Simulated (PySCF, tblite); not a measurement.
**C3H9Ge2NSi2: geometry, infrared bands and NMR shifts**

What infrared bands and NMR shifts should C3H9Ge2NSi2 (`C=[CH][Ge@@H]1[SiH2][SiH2][Ge@H]1[C]#N`) show?

The runs use tblite 0.8.0 and PySCF 2.14.0, with density-fitted response routines of our own; the level of theory stands in each step. All values are computed, except where a source is named. Atoms count from 0, in the outputs and in this text.

## (1) The molecule as given

17 atoms, charge 0, multiplicity 1; geometry from: force field or distance geometry start.

Bonds of the start (Å): C0–C1 1.35, C1–Ge2 1.88, Ge2–Si3 2.35, Si3–Si4 2.26, Si4–Ge5 2.33, Ge5–C6 1.87, C6–N7 1.14, Ge5–Ge2 2.42, C0–H8 1.07, C0–H9 1.07, C1–H10 1.09, Ge2–H11 1.53, Si3–H12 1.44, Si3–H13 1.46, Si4–H14 1.46, Si4–H15 1.45, Ge5–H16 1.57.

## (2) Geometry optimisation with GFN2-xTB

What the job is given:

```
{"job": {"kind": "relax", "xc": "GFN2-xTB", "basis": "xTB"}, "charge": 0, "multiplicity": 1}
C      3.065800    -0.657000     0.577800
C      2.323800     0.402100     0.204600
Ge     0.562800     0.240600    -0.429600
Si    -0.858600     2.047400     0.038200
Si    -2.504200     0.507200    -0.074100
Ge    -1.001700    -0.880500     1.038200
C     -1.231000    -2.706700     0.690900
N     -1.351000    -3.820800     0.496400
H      2.625000    -1.632000     0.503500
H      4.063200    -0.545300     0.949500
H      2.762300     1.402000     0.286000
H      0.374400    -0.261400    -1.865300
H     -0.901200     3.072700    -0.965400
H     -0.743100     2.472100     1.434500
H     -2.669400     0.026500    -1.446400
H     -3.718600     0.831600     0.656300
H     -0.805500    -0.486500     2.544600
```

Started as:

```sh
$ OMP_NUM_THREADS=1 python probes_run.py task.json out
```

One launch serves the whole session: the jobs run in the order shown.

Standard output:

```text
step      E/eV     max force
  0    -574.11680    2.407
  1    -574.18668    2.962
  2    -574.25459    1.918
  3    -574.31670    1.492
  4    -574.39385    0.967
  5    -574.54209    1.201
  6    -574.58913    0.654
  7    -574.64087    0.548
  8    -574.66137    0.640
  9    -574.68816    0.553
 10    -574.71335    0.466
 11    -574.73385    0.399
 12    -574.74904    0.324
 13    -574.76291    0.278
 14    -574.77483    0.356
 15    -574.78550    0.271
 16    -574.79186    0.187
 17    -574.79619    0.173
 18    -574.80221    0.233
 19    -574.81110    0.296
 20    -574.82103    0.283
 21    -574.82865    0.226
 22    -574.83422    0.193
 23    -574.83828    0.275
 24    -574.84280    0.301
 25    -574.84912    0.259
 26    -574.85662    0.216
 27    -574.86081    0.192
 28    -574.86646    0.200
 29    -574.87100    0.187
 30    -574.87609    0.245
 31    -574.88102    0.246
 32    -574.88497    0.182
 33    -574.88759    0.115
 34    -574.88955    0.101
 35    -574.89114    0.113
 36    -574.89254    0.117
 37    -574.89399    0.123
 38    -574.89583    0.142
 39    -574.89822    0.156
 40    -574.90067    0.134
 41    -574.90243    0.090
 42    -574.90352    0.074
 43    -574.90451    0.115
 44    -574.90589    0.159
 45    -574.90751    0.148
 46    -574.90896    0.116
 47    -574.91021    0.107
 48    -574.91148    0.124
 49    -574.91293    0.173
 50    -574.91439    0.152
 51    -574.91570    0.080
 52    -574.91670    0.074
 53    -574.91780    0.099
 54    -574.91969    0.152
 55    -574.92243    0.185
 56    -574.92537    0.205
 57    -574.92783    0.146
 58    -574.93007    0.104
 59    -574.93234    0.139
 60    -574.93557    0.200
 61    -574.94041    0.283
 62    -574.94633    0.274
 63    -574.95183    0.185
 64    -574.95614    0.176
 65    -574.95991    0.237
 66    -574.96296    0.238
 67    -574.95458    1.222
 68    -574.96675    0.136
 69    -574.96757    0.233
 70    -574.96981    0.096
 71    -574.97194    0.179
 72    -574.97356    0.143
 73    -574.97645    0.107
 74    -574.97759    0.113
 75    -574.97847    0.132
 76    -574.97915    0.079
 77    -574.97980    0.062
 78    -574.98038    0.057
 79    -574.98134    0.068
 80    -574.98218    0.077
 81    -574.98282    0.057
 82    -574.98336    0.044
 83    -574.98390    0.071
 84    -574.98439    0.092
 85    -574.98486    0.101
 86    -574.98533    0.090
 87    -574.98588    0.075
 88    -574.98653    0.053
 89    -574.98727    0.061
 90    -574.98805    0.074
 91    -574.98893    0.129
 92    -574.98989    0.087
 93    -574.99132    0.157
 94    -574.99347    0.129
 95    -574.99561    0.199
 96    -574.99700    0.151
 97    -574.99830    0.097
 98    -574.99912    0.161
 99    -575.00066    0.128
100    -575.00257    0.112
101    -575.00652    0.159
102    -575.00874    0.201
103    -575.01040    0.113
104    -575.01199    0.171
105    -575.01329    0.121
106    -575.01486    0.134
107    -575.01709    0.221
108    -575.01950    0.157
109    -575.02258    0.128
110    -575.02506    0.194
111    -575.02624    0.081
112    -575.02715    0.069
113    -575.02753    0.067
114    -575.02791    0.098
115    -575.02833    0.060
116    -575.02889    0.062
117    -575.02986    0.075
118    -575.03086    0.060
119    -575.03170    0.053
120    -575.03225    0.046
121    -575.03261    0.076
122    -575.03291    0.064
123    -575.03314    0.037
124    -575.03333    0.037
125    -575.03344    0.026
126    -575.03368    0.033
127    -575.03393    0.043
128    -575.03425    0.054
129    -575.03461    0.061
130    -575.03503    0.056
131    -575.03551    0.050
132    -575.03599    0.062
133    -575.03638    0.103
134    -575.03685    0.064
135    -575.03740    0.056
136    -575.03815    0.062
137    -575.03898    0.067
138    -575.03997    0.072
139    -575.04071    0.111
140    -575.04103    0.129
141    -575.04181    0.068
142    -575.04225    0.074
143    -575.04294    0.069
144    -575.04358    0.065
145    -575.04438    0.060
146    -575.04539    0.056
147    -575.04663    0.062
148    -575.04753    0.080
149    -575.04783    0.092
150    -575.04872    0.071
151    -575.04922    0.082
152    -575.04971    0.054
153    -575.05019    0.052
154    -575.05066    0.119
155    -575.05126    0.070
156    -575.05197    0.095
157    -575.05231    0.153
158    -575.05340    0.049
159    -575.05399    0.045
160    -575.05447    0.055
161    -575.05467    0.039
162    -575.05489    0.026
163    -575.05505    0.033
164    -575.05514    0.037
165    -575.05528    0.039
166    -575.05547    0.046
167    -575.05569    0.050
168    -575.05584    0.034
169    -575.05597    0.031
170    -575.05610    0.034
171    -575.05620    0.028
172    -575.05626    0.028
173    -575.05631    0.018
174    -575.05635    0.017
175    -575.05639    0.015
176    -575.05642    0.013
177    -575.05647    0.014
178    -575.05652    0.016
179    -575.05657    0.021
180    -575.05663    0.026
181    -575.05670    0.030
182    -575.05678    0.025
183    -575.05685    0.020
184    -575.05691    0.017
185    -575.05696    0.021
186    -575.05700    0.020
187    -575.05704    0.012
188    -575.05706    0.009
```

Relaxation path: (not every step is listed)

```
step  energy from step 0 (eV)  largest force (eV/Å)
   0                   0.0000                2.4071
   1                  -0.0699                2.9623
   2                  -0.1378                1.9178
   3                  -0.1999                1.4916
   4                  -0.2771                0.9674
   5                  -0.4253                1.2006
   6                  -0.4723                0.6541
   7                  -0.5241                0.5481
   8                  -0.5446                0.6398
  25                  -0.7323                0.2594
  42                  -0.7867                0.0736
  59                  -0.8155                0.1394
  76                  -0.8623                0.0789
  93                  -0.8745                0.1572
 110                  -0.9083                0.1943
 127                  -0.9171                0.0425
 144                  -0.9268                0.0651
 161                  -0.9379                0.0394
 178                  -0.9397                0.0156
 183                  -0.9401                0.0195
 184                  -0.9401                0.0170
 185                  -0.9402                0.0212
 186                  -0.9402                0.0199
 187                  -0.9402                0.0120
 188                  -0.9403                0.0091
```

Distances of close pairs at the start and the end, largest changes first:

```
   bond  before (Å)  after (Å)  change (Å)
Si3–Si4       2.257      2.361      +0.104
 C1–Ge2       1.879      1.963      +0.084
Si4–Ge5       2.328      2.395      +0.067
Ge2–Si3       2.346      2.408      +0.062
Ge2–Ge5       2.421      2.465      +0.044
 Ge5–C6       1.873      1.917      +0.044
Ge5–H16       1.569      1.532      -0.037
Si3–H12       1.435      1.466      +0.031
```

The next job starts from the end point, and lists it.

## (3) Infrared spectrum with GFN2-xTB

What the job is given:

```
{"job": {"kind": "ir", "xc": "GFN2-xTB", "basis": "xTB"}, "charge": 0, "multiplicity": 1}
C      2.750318     0.077529     1.460128
C      2.511697     0.292927     0.177089
Ge     0.733364     0.122761    -0.635556
Si    -0.872710     1.905224    -0.434486
Si    -2.373673     0.526548     0.757769
Ge    -0.843277    -1.309830     0.603787
C     -1.561684    -2.765018    -0.416001
N     -2.013107    -3.596150    -1.065880
H      1.963859    -0.235865     2.133149
H      3.728928     0.189673     1.903085
H      3.324621     0.601446    -0.468476
H      1.018261    -0.380196    -2.054896
H     -1.323950     2.423725    -1.729574
H     -0.328172     3.051125     0.303521
H     -3.666606     0.260471     0.119950
H     -2.658952     0.933233     2.138555
H     -0.395915    -2.085573     1.847387
```

Standard output:

```text
mode    cm-1     km/mol
  1      23.6      0.90
  2      36.6      1.07
  3      46.1      2.55
  4      62.6      4.93
  5      86.8      0.14
  6      96.1      0.85
  7     179.4      0.31
  8     207.1      0.73
  9     259.5      3.31
 10     267.0      5.69
 11     287.8     14.77
 12     294.1     13.64
 13     310.3      1.54
 14     318.4      1.62
 15     337.3      1.81
 16     372.1      1.64
 17     392.9      4.32
 18     445.8      6.21
 19     460.4      9.72
 20     483.1     13.87
 21     494.7      8.19
 22     531.0      5.71
 23     564.5    304.24
 24     581.8    527.28
 25     602.9    377.21
 26     649.2     48.41
 27     657.5     65.41
 28     772.4    199.14
 29     797.1    211.46
 30     904.4     14.92
 31     983.5      7.66
 32    1012.0     12.56
 33    1234.0     17.73
 34    1406.4      3.53
 35    1647.9      3.06
 36    1738.9    269.24
 37    1765.9    745.23
 38    2192.6     42.62
 39    2197.0    256.31
 40    2207.6    131.06
 41    2218.6    673.55
 42    2303.5    165.94
 43    3015.6     37.33
 44    3044.2     29.52
 45    3071.5     74.18
```

Which atoms move in the most intense modes:

```
cm⁻¹  km/mol                                   atoms
 564   304.2            H16 54 %, H11 17 %, H14 11 %
 582   527.3                      H11 46 %, H13 16 %
 603   377.2  H15 23 %, H14 22 %, H13 22 %, H12 19 %
 797   211.5  H13 25 %, H12 24 %, H14 22 %, H15 22 %
1739   269.2                      H16 72 %, H11 26 %
1766   745.2                      H11 72 %, H16 26 %
2197   256.3            H15 46 %, H13 29 %, H12 16 %
2219   673.5                      H14 50 %, H12 27 %
```

## (4) NMR shieldings: PBE0/pcSseg-1

Same as in step 3 but for these lines:

```diff
@@ -1,2 +1,2 @@
-{"job": {"kind": "ir", "xc": "GFN2-xTB", "basis": "xTB"}, "charge": 0, "multiplicity": 1}
+{"job": {"kind": "nmr", "xc": "PBE0", "basis": "pcSseg-1"}, "charge": 0, "multiplicity": 1}
 C      2.750318     0.077529     1.460128
```

Method: GIAO PBE0/pcSseg-1 NMR shielding, non-relativistic, gas phase.

Standard output:

```text
coarse grid: 70568 points
cycle   1  E = -4905.8660067453  dE = -6.910e-01  |g| = 1.259e+00  |ddm| = 4.256e+00
cycle   2  E = -4905.6671574875  dE =  1.988e-01  |g| = 1.508e+00  |ddm| = 1.559e+00
cycle   3  E = -4905.9400239838  dE = -2.729e-01  |g| = 5.116e-01  |ddm| = 1.237e+00
cycle   4  E = -4905.9955961768  dE = -5.557e-02  |g| = 1.150e-01  |ddm| = 3.602e-01
cycle   5  E = -4905.9977813148  dE = -2.185e-03  |g| = 2.141e-02  |ddm| = 9.967e-02
cycle   6  E = -4905.9979304036  dE = -1.491e-04  |g| = 4.477e-03  |ddm| = 4.181e-02
cycle   7  E = -4905.9979360231  dE = -5.619e-06  |g| = 1.530e-03  |ddm| = 8.028e-03
final grid: 142896 points
cycle   8  E = -4905.9979327542  dE =  6.899e-07  |g| = 2.353e-03  |ddm| = 4.222e-03
cycle   9  E = -4905.9979301090  dE =  2.645e-06  |g| = 4.065e-03  |ddm| = 5.075e-03
cycle  10  E = -4905.9979339732  dE = -3.864e-06  |g| = 5.918e-04  |ddm| = 3.105e-03
cycle  11  E = -4905.9979340469  dE = -7.363e-08  |g| = 1.112e-04  |ddm| = 5.031e-04
cycle  12  E = -4905.9979340496  dE = -2.735e-09  |g| = 2.050e-05  |ddm| = 8.829e-05
cycle  13  E = -4905.9979340496  dE = -5.184e-11  |g| = 2.880e-06  |ddm| = 1.735e-05
converged SCF energy = -4905.9979340496

GIAO shielding tensors (ppm)
atom      isotropic    diamagn.    paramagn.     s11        s22        s33       span
  0 C       42.012     255.740    -213.729    -81.920     50.389    157.566    239.486
  1 C       43.292     260.927    -217.635    -67.845     31.841    165.881    233.726
  2 Ge    1460.770    2758.331   -1297.561   1316.602   1489.188   1576.519    259.917
  3 Si     424.318     880.011    -455.693    361.359    428.671    482.924    121.565
  4 Si     425.664     879.843    -454.180    360.498    430.459    486.033    125.535
  5 Ge    1556.389    2759.282   -1202.894   1476.038   1496.146   1696.982    220.944
  6 C       64.644     264.387    -199.743    -52.492    -47.190    293.614    346.106
  7 N     -106.146     338.288    -444.434   -300.607   -297.668    279.837    580.444
  8 H       25.623      33.781      -8.158     21.718     23.750     31.401      9.683
  9 H       25.065      27.752      -2.687     22.208     24.119     28.867      6.659
 10 H       24.994      30.457      -5.463     23.179     23.426     28.378      5.199
 11 H       26.176      30.677      -4.501     20.017     21.693     36.820     16.803
 12 H       27.191      28.490      -1.299     23.289     24.682     33.603     10.314
 13 H       27.395      28.520      -1.125     23.591     25.143     33.452      9.861
 14 H       27.115      28.103      -0.988     23.215     24.934     33.196      9.981
 15 H       27.213      28.013      -0.800     23.263     24.748     33.628     10.364
 16 H       26.398      29.103      -2.706     19.695     21.937     37.560     17.865
```

Run time: 2.5 min. Hardware: 1 thread of Arm Neoverse N1, shared host; peak memory 1.2 GiB.

The references, computed at this level on geometries of the same kind, shield at (ppm): 1H TMS 31.72, 13C TMS 186.9, 29Si TMS 349.2, 15N NH3 267.7, 73Ge GeMe4 1331. Their shielding less the atom's gives the shift. The references are single molecules in the gas phase, so shifts against H2O, NH3, PH3, H3PO4 or CFCl3 are not on the usual liquid scales and can be off by tens of ppm.

```
atoms                                                        environment  σ (ppm)  δ (ppm)
   C0                                               terminal =CH2 carbon     42.0    144.9
   C1                                                          alkene CH     43.3    143.6
   C6                                                     nitrile carbon     64.6    122.3
  H10                                           hydrogen on an alkene CH    24.99     6.72
   H9                                 hydrogen on a terminal =CH2 carbon    25.06     6.65
   H8                                 hydrogen on a terminal =CH2 carbon    25.62     6.09
  H11  hydrogen on a germanium bonded to C, Ge, Si, in a 4-membered ring    26.18     5.54
  H16  hydrogen on a germanium bonded to C, Ge, Si, in a 4-membered ring    26.40     5.32
  H14       hydrogen on a silicon bonded to Ge, Si, in a 4-membered ring    27.11     4.60
  H12       hydrogen on a silicon bonded to Ge, Si, in a 4-membered ring    27.19     4.53
  H15       hydrogen on a silicon bonded to Ge, Si, in a 4-membered ring    27.21     4.50
  H13       hydrogen on a silicon bonded to Ge, Si, in a 4-membered ring    27.40     4.32
  Ge2             germanium bonded to C, Ge, Si, H, in a 4-membered ring     1461     -130
  Ge5             germanium bonded to C, Ge, Si, H, in a 4-membered ring     1556     -225
  Si3                silicon bonded to Ge, Si, 2 H, in a 4-membered ring    424.3    -75.2
  Si4                silicon bonded to Ge, Si, 2 H, in a 4-membered ring    425.7    -76.5
   N7                                                   nitrile nitrogen   -106.1    373.9
```

The run also stored atomic charges by several schemes (e):

```
atoms  Mulliken    IAO  Hirshfeld  ESP fit
   C0     -0.12  -0.28      -0.09    -0.41
   C1     -0.49  -0.36      -0.13    -0.18
  Ge2      0.09   0.28       0.19     0.14
  Si3      0.23   0.18       0.15     0.15
  Si4      0.26   0.19       0.16     0.16
  Ge5     -0.01   0.23       0.21     0.04
   C6     -0.18  -0.11      -0.05     0.24
   N7     -0.23  -0.21      -0.22    -0.42
```

Mayer bond orders: C0–C1 1.95, C1–Ge2 0.89, Ge2–Si3 0.84, Si3–Si4 0.87, Si4–Ge5 0.85, Ge5–C6 0.77, C6–N7 2.96, Ge5–Ge2 0.90.

Ring of atoms Ge2, Si3, Si4, Ge5: NICS(0) 2.0, NICS(1) -0.6, NICS(1)zz 7.0 ppm (means of both faces).

Orbitals, density, ELF and potential are computed afterwards from the orbital file.

Frontier orbitals at PBE0/pcSseg-1, with the share of their density that lies nearest to each atom:

```
orbital  energy (eV)                                       lies on
   HOMO        -7.55   Ge2, Ge5 about 19 % each; Si3 13 %; C0 11 %
   LUMO        -1.83  Ge5 16 %; Si3, Si4 about 12 % each; Ge2 11 %
```

ELF in a plane through or near 3 of the atoms.

Ten even steps from '0' (0.00) to '9' (1.00):
```
0000000000000000000000000000
0000000000000000000000000000
0000000000000000000000000000
0000000000000000000000000000
0000000000000121001100000000
0000000000002787212100000000
0000001220002686322100000000
0000465454101422413100000000
0006999436301423327310000000
0006999225201333699544520000
0001576674100002721299981000
0000002674100002426199993000
0000002441000126851289971000
0000000000003654886333310000
0000000000059997443100000000
0000000000289998100000000000
0000000000049995000000000000
0000000000001220000000000000
0000000000000000000000000000
0000000000000000000000000000
```
The map spans 13.0 Å across and 11.4 Å up, centred on the molecule. Atoms in the plane (x, y in Å): C0 (-2.9, 0.4), Si4 (2.2, -0.8), H9 (-3.9, 0.5).

log10 of the density (e/Å³) in the same plane.

Ten even steps from ' ' (-4.0) to '@' (1.8):
```
                                                        
                                                        
                                ..........              
                        ....::::::::::::::..            
                      ..::----------------::..          
          ..::::::::::::--==++++++======--::..          
      ..::----====------==++******++++==--::..          
    ..::--==++++++++======++**##%%**++==--::....        
    ::--==****####**++====++**####**++====--::::..      
    ::--++**####%%**++====++++********++++==----::..    
    ..::==++++****++++========++****##******++--::..    
      ..::--==++++============++**##@@##****++==--..    
        ..::------------====++++**********++==--::..    
          ....::::::::--==++++++++++++++====--::..      
                ..::::==++****++++====------::..        
                  ..::==++++++++==----::::..            
                  ..::--======----::::....              
                    ..::::::::::::....                  
                        ........                        
                                                        
```
The map spans 13.0 Å across and 11.4 Å up, centred on the molecule. Atoms in the plane (x, y in Å): C0 (-2.9, 0.4), Si4 (2.2, -0.8), H9 (-3.9, 0.5).

On the surface of density 0.002 e/bohr³ the electrostatic potential runs from -1.87 V near N7 to 1.73 V near Ge5.

## (5) Outcome

| quantity | value |
| --- | --- |
| strongest single infrared mode (GFN2-xTB) | 1766 cm⁻¹, 745 km/mol |
| zero-point energy (GFN2-xTB) | 59.4 kcal/mol |
| 13C shifts against TMS (PBE0/pcSseg-1) | 144.9, 143.6, 122.3 ppm |
| 1H shifts against TMS (PBE0/pcSseg-1) | 6.72, 6.65, 6.09, 5.54, 5.32, 4.60, 4.53, 4.50, 4.32 ppm |
| 73Ge shifts against GeMe4 (PBE0/pcSseg-1) | -130, -225 ppm |
| 29Si shifts against TMS (PBE0/pcSseg-1) | -75.2, -76.5 ppm |
| 15N shifts against NH3 (PBE0/pcSseg-1) | 373.9 ppm |
| surface potential, least and greatest | -1.87 V and 1.73 V |

**Reading.** Over 188 steps the energy fell by 0.940 eV; of the close pairs, Si3–Si4 changed most, 2.257 to 2.361 Å. All 45 modes are real, so the xTB geometry is a minimum. The strongest single mode, at 1766 cm⁻¹, moves mainly H11. GFN2-xTB is a fitted tight-binding method: band positions and strengths are rough. Its intensities can rank the bands wrongly. C0 (terminal =CH2 carbon) lies farthest downfield among carbon, at 144.9 ppm; as expected for a trigonal carbon in a double bond. H10 (hydrogen on an alkene CH) lies farthest downfield among hydrogen, at 6.72 ppm; attached to an sp2 carbon and in the plane of the double bond. At PBE0/pcSseg-1: Shielding is most anisotropic at N7 (span 580 ppm, paramagnetic term -444 ppm). At PBE0/pcSseg-1, counted by nearest atom on the grid, the HOMO lies on Ge2, Ge5 about 19 % each; Si3 13 %, the LUMO on Ge5 16 %; Si3, Si4 about 12 % each. Spin-orbit coupling is left out, which matters for shieldings and couplings at and beside the heavy atoms.
